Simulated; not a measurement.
This session for a ladder of methods at one geometry of CdClF, SMILES [F][Cd][Cl] with the Python package of the program (0.2.0) holds a mistake.

Contents of `cdclf.xyz`:
```text
3

F    -0.14990    1.91150    0.11700
Cd   -0.58060   -0.04410   -0.31960
Cl    1.77695   -4.72526    0.47273
```

Typed at the interpreter:
```pycon
>>> import dft as az
>>> cdclf = az.Crystal.molecule_from_extxyz('cdclf.xyz')
>>> model = cdclf.calculation().basis(gaussian='def2-SVP')
>>> methods = ['mp2', 'ccsd', 'ccsd_t']
>>> reports = [model.correlation(m).run().report for m in methods]
RunWarning: these amplitudes may be one of several solutions (largest doubles amplitude 0.85, level shift 4.77 eV)
>>> print(f'Hartree-Fock reference {reports[0]["reference_energy_ev"] / 27.211386246:.6f} Ha')
Hartree-Fock reference -725.388743 Ha
>>> best = reports[-1]['free_energy_ev'] - reports[-1]['reference_energy_ev']
>>> for method, each in zip(methods, reports):
...     gained = each['free_energy_ev'] - each['reference_energy_ev']
...     print(f'{method:8s} total {each["free_energy_ev"] / 27.211386246:.6f} Ha  correlation {gained:9.4f} eV  ({100 * gained / best:.1f} % of the last)')
...
mp2      total -726.096704 Ha  correlation  -19.2646 eV  (86.6 % of the last)
ccsd     total -726.118024 Ha  correlation  -19.8448 eV  (89.2 % of the last)
ccsd_t   total -726.206221 Ha  correlation  -22.2447 eV  (100.0 % of the last)
```

The session ran to its end, but the result can't be trusted. Why?

The fault: one atom is pulled far from the rest. Mended:

```diff
--- cdclf.xyz
+++ cdclf.xyz
@@ -5 +5 @@
-Cl    1.77695   -4.72526    0.47273
+Cl    0.71960   -1.93210    0.18940
```

At the Python prompt:
```pycon
[earlier lines as before]
>>> reports = [model.correlation(m).run().report for m in methods]
>>> print(f'Hartree-Fock reference {reports[0]["reference_energy_ev"] / 27.211386246:.6f} Ha')
Hartree-Fock reference -725.579892 Ha
>>> best = reports[-1]['free_energy_ev'] - reports[-1]['reference_energy_ev']
>>> for method, each in zip(methods, reports):
...     gained = each['free_energy_ev'] - each['reference_energy_ev']
...     print(f'{method:8s} total {each["free_energy_ev"] / 27.211386246:.6f} Ha  correlation {gained:9.4f} eV  ({100 * gained / best:.1f} % of the last)')
...
mp2      total -726.257388 Ha  correlation  -18.4356 eV  (98.0 % of the last)
ccsd     total -726.257533 Ha  correlation  -18.4396 eV  (98.0 % of the last)
ccsd_t   total -726.271397 Ha  correlation  -18.8168 eV  (100.0 % of the last)
```

Reading the output:
- Total energies depend on the basis set; only differences at equal settings carry meaning.
- The geometry is a force-field or estimated start, not a minimum of this method, and the basis set is short of its limit. A lower total doesn't mark the better method: functionals have no common bound, and MP2 and coupled cluster aren't variational.
- def2 sets replace the cores of elements past krypton by effective core potentials.
- Inner cores stay frozen; a filled d shell under the valence of the heavier atoms is correlated with it.
- Timing: 5.2 s on 1 thread of Arm Neoverse V1, with other jobs on the host, peak memory 0.21 GiB.

(Lines on the test bed's own set-up are left out of the output.)
